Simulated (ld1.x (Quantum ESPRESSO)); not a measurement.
# Pt: generating and testing an ultrasoft potential

Do these settings give a usable potential? It is generated, then checked for transferability, scattering, ghosts and hardness.

Program: ld1.x (Quantum ESPRESSO) 7.5. Reference atom: PBEsol, scalar-relativistic, spherical and spin-unpolarised. All values are calculated.

## (1) Settings

Typed settings, in words:

- element: platinum (Pt, Z = 78)
- type: ultrasoft
- frozen core: [Kr] 4d10 4f14
- valence charge: 18
- reference configuration: 5s2 5p6 5d9 6s1 6p0
- partial waves: 5s (bound): rcut 1.55, rcutus 1.65 bohr; 6s (bound): rcut 1.55, rcutus 1.65 bohr; 5p (bound): rcut 1.70, rcutus 1.90 bohr; 6p (bound, empty): rcut 1.70, rcutus 1.90 bohr; 5d (bound): rcut 1.15, rcutus 1.40 bohr; 5d channel at 1.75 Ry: rcut 1.15, rcutus 1.40 bohr
- local potential: all-electron potential smoothed inside 1.15 bohr (lloc = -1)
- core correction: a·sin(br)/r model core inside 1.30 bohr
- augmentation charge: built from norm-conserving waves at rcut, not smoothed further

## (2) Generating the potential

Pt.in reads:

```
 &input
   title='Pt', zed=78., rel=1, dft='PBESOL', iswitch=3,
   config='[Xe] 4f14 5d9 6s1 6p0',
   nld=3, rlderiv=2.05, eminld=-9.0, emaxld=5.0, deld=0.04
 /
 &inputp
   pseudotype=3, tm=.true., lloc=-1, rcloc=1.15,
   nlcc=.true., rcore=1.30,
   file_pseudopw='Pt.UPF', file_wfcaegen='ae.wfc', file_wfcncgen='nc.wfc', file_beta='beta', file_chi='chi', file_wfcusgen='us.wfc'
 /
6
5S  1  0   2.00   0.00  1.55  1.65  0.0
6S  2  0   1.00   0.00  1.55  1.65  0.0
5P  2  1   6.00   0.00  1.70  1.90  0.0
6P  3  1   0.00   0.00  1.70  1.90  0.0
5D  3  2   9.00   0.00  1.15  1.40  0.0
5D  3  2   0.00   1.75  1.15  1.40  0.0
 &test
   configts(1)='5s2 5p6 5d9 6s1 6p0'
 /
```

The run is started by

```bash
ld1.x < Pt.in > Pt.out
```

What the program wrote to Pt.out (without the banner and most projector matrices):

```text
     Program LD1 v.7.5
     --------------------------- All-electron run ----------------------------

     Pt
     scalar relativistic calculation

     atomic number is 78.00
     dft =PBESOL   lsd =0 sic =0 latt =0  beta=0.20 tr2=1.0E-14
     Exchange-correlation= PBESOL
                           (   1   4  10   8   0   0   0)
     mesh =1277 r(mesh) =  98.81913 a.u. xmin = -7.00 dx = 0.01250
     1 Ry =  13.60569312 eV, c = 137.03599908

     n l     nl                  e(Ry)          e(Ha)          e(eV)
     1 0     1S 1( 2.00)     -5763.1273     -2881.5637    -78411.3417
     2 0     2S 1( 2.00)     -1012.4421      -506.2211    -13774.9768
     2 1     2P 1( 6.00)      -877.4235      -438.7117    -11937.9549
     3 0     3S 1( 2.00)      -237.8008      -118.9004     -3235.4442
     3 1     3P 1( 6.00)      -198.4911       -99.2456     -2700.6090
     4 0     4S 1( 2.00)       -51.0745       -25.5373      -694.9040
     4 1     4P 1( 6.00)       -38.1844       -19.0922      -519.5247
     3 2     3D 1(10.00)      -155.8772       -77.9386     -2120.8178
     5 0     5S 1( 2.00)        -7.4881        -3.7441      -101.8808
     5 1     5P 1( 6.00)        -4.1189        -2.0594       -56.0404
     4 2     4D 1(10.00)       -22.5406       -11.2703      -306.6800
     4 3     4F 1(14.00)        -5.1551        -2.5776       -70.1388
     5 2     5D 1( 9.00)        -0.4533        -0.2266        -6.1670
     6 0     6S 1( 1.00)        -0.4187        -0.2094        -5.6971
     6 1     6P 1( 0.00)        -0.0572        -0.0286        -0.7784

     final scf error:  7.2E-15 reached in  42 iterations

     Etot =  -36816.733068 Ry,  -18408.366534 Ha, -500917.171913 eV

     Ekin =   41068.331095 Ry,   20534.165548 Ha,  558763.109956 eV
     Encl =  -91511.185894 Ry,  -45755.592947 Ha,-1245073.112596 eV
     Eh   =   14324.191135 Ry,    7162.095568 Ha,  194890.548824 eV
     Exc  =    -698.069405 Ry,    -349.034702 Ha,   -9497.718098 eV

     normalization and overlap integrals

     s(1S/1S) =  1.000000  <r> =   0.0171  <r2> =    0.0004  r(max) =   0.0106
     s(2S/2S) =  1.000000  <r> =   0.0724  <r2> =    0.0062  r(max) =   0.0612
     s(2P/2P) =  1.000000  <r> =   0.0652  <r2> =    0.0052  r(max) =   0.0507
     s(3S/3S) =  1.000000  <r> =   0.1871  <r2> =    0.0401  r(max) =   0.1726
     s(3P/3P) =  1.000000  <r> =   0.1882  <r2> =    0.0411  r(max) =   0.1726
     s(4S/4S) =  1.000000  <r> =   0.4151  <r2> =    0.1945  r(max) =   0.3890
     s(4P/4P) =  1.000000  <r> =   0.4420  <r2> =    0.2221  r(max) =   0.4089
     s(3D/3D) =  1.000000  <r> =   0.1705  <r2> =    0.0340  r(max) =   0.1396
     s(5S/5S) =  1.000000  <r> =   0.9521  <r2> =    1.0177  r(max) =   0.8657
     s(5P/5P) =  1.000000  <r> =   1.1044  <r2> =    1.3820  r(max) =   0.9810
     s(4D/4D) =  1.000000  <r> =   0.4683  <r2> =    0.2536  r(max) =   0.4193
     s(4F/4F) =  1.000000  <r> =   0.5162  <r2> =    0.3248  r(max) =   0.3842
     s(5D/5D) =  1.000000  <r> =   1.6986  <r2> =    3.5132  r(max) =   1.2596
     s(6S/6S) =  1.000000  <r> =   2.9113  <r2> =    9.7729  r(max) =   2.3828
     s(6P/6P) =  1.000000  <r> =   5.0409  <r2> =   31.0227  r(max) =   3.5995

     ------------------------ End of All-electron run ------------------------

     --------------------- Generating US pseudopotential ---------------------

      Generating local potential from pseudized AE potential:
      Matching radius rcloc =   1.1500

      Local pseudo, rcloc= 1.154 Estimated cut-off energy=    18.97 Ry

      Computing core charge for nlcc:

       r > 1.31 : true rho core
       r < 1.31 : rho core = a sin(br)/r    a=   1.58  b=   2.13

      Integrated core pseudo-charge :   1.16

      Wfc   5S  rcut= 1.558  Using Troullier-Martins method
      Wfc-us  5S rcutus= 1.638  Estimated cut-off energy=    21.11 Ry

      Wfc   6S  rcut= 1.558  Using Troullier-Martins method
      Wfc-us  6S rcutus= 1.638  Estimated cut-off energy=    42.67 Ry

      Wfc   5P  rcut= 1.679  Using Troullier-Martins method
      Wfc-us  5P rcutus= 1.903  Estimated cut-off energy=    24.09 Ry

      Wfc   6P  rcut= 1.679  Using Troullier-Martins method
      Wfc-us  6P rcutus= 1.903  Estimated cut-off energy=    44.79 Ry

      Wfc   5D  rcut= 1.154  Using Troullier-Martins method
      Wfc-us  5D rcutus= 1.410  Estimated cut-off energy=    56.57 Ry

      Wfc   5D  rcut= 1.154  Using Troullier-Martins method
      Wfc-us  5D rcutus= 1.410  Estimated cut-off energy=    62.18 Ry

     ------------------- End of pseudopotential generation -------------------

     [... the all-electron block is printed once more ...]


     Computing logarithmic derivative in   2.03819
     Message from routine run_pseudo:
     Warning: convergence not achieved
     Computing logarithmic derivative in   2.03819
     Computing the partial wave expansion
     R is outside the sphere for l=    0 j= 0.00
     R is outside the sphere for l=    0 j= 0.00
     R is outside the sphere for l=    1 j= 0.00
     R is outside the sphere for l=    1 j= 0.00
     R is outside the sphere for l=    2 j= 0.00
     R is outside the sphere for l=    2 j= 0.00

     ---------------------- Testing the pseudopotential ----------------------

     Pt
     scalar relativistic calculation

     atomic number is 78.00   valence charge is 18.00
     dft =PBESOL   lsd =0 sic =0 latt =0  beta=0.20 tr2=1.0E-14
     mesh =1277 r(mesh) =  98.81913 xmin = -7.00 dx = 0.01250

     n l     nl             e AE (Ry)        e PS (Ry)    De AE-PS (Ry)
     1 0     5S   1( 2.00)       -7.48810       -7.53888        0.05078  !
     2 1     5P   1( 6.00)       -4.11890       -4.17586        0.05696  !
     3 2     5D   1( 9.00)       -0.45326       -0.51250        0.05924  !
     2 0     6S   1( 1.00)       -0.41873       -0.30760       -0.11113  !
     3 1     6P   1( 0.00)       -0.05721       -0.04630       -0.01091  !

     eps = 2.7E-12  iter =201

     Etot =  -36816.733068 Ry,  -18408.366534 Ha, -500917.171913 eV
     Etotps =  -242.199872 Ry,    -121.099936 Ha,   -3295.297135 eV

     Ekin =      74.786370 Ry,      37.393185 Ha,    1017.520397 eV
     Encl =    -540.759045 Ry,    -270.379522 Ha,   -7357.401617 eV
     Ehrt =     202.370943 Ry,     101.185472 Ha,    2753.396952 eV
     Ecxc =     -25.056148 Ry,     -12.528074 Ha,    -340.906255 eV
     (Ecc =      -0.969800 Ry,      -0.484900 Ha,     -13.194796 eV)
     Epseu=      46.458007 Ry,      23.229004 Ha,     632.093388 eV

     ---------------------- End of pseudopotential test ----------------------
```

Wall time 5.8 s (1 thread of Neoverse-V1, shared host). (Generation and the later configuration tests together.)

All-electron and pseudo partial waves u(r) = r·R(r), from the program's wave files:

```
r (bohr)    5d AE   5d PS
   0.095   0.2584  0.0024
   0.190   0.0271  0.0188
   0.285  -0.3152  0.0596
   0.380  -0.3863  0.1299
   0.475  -0.2419  0.2276
   0.570  -0.0088  0.3448
   0.665   0.2299  0.4691
   0.760   0.4351  0.5871
   0.855   0.5941  0.6874
   0.950   0.7069  0.7626
   1.045   0.7796  0.8108
   1.140   0.8198  0.8347
   1.235   0.8351  0.8400
   1.330   0.8321  0.8327
   1.425   0.8160  0.8160
   1.520   0.7910  0.7910
   1.615   0.7601  0.7601
   1.710   0.7256  0.7256
   1.805   0.6893  0.6893
   1.900   0.6524  0.6524
   1.995   0.6156  0.6156
   2.090   0.5796  0.5796
   2.185   0.5448  0.5448
   2.280   0.5113  0.5113
   2.375   0.4794  0.4794
   2.470   0.4491  0.4491
```

[end of part 1 of 2]
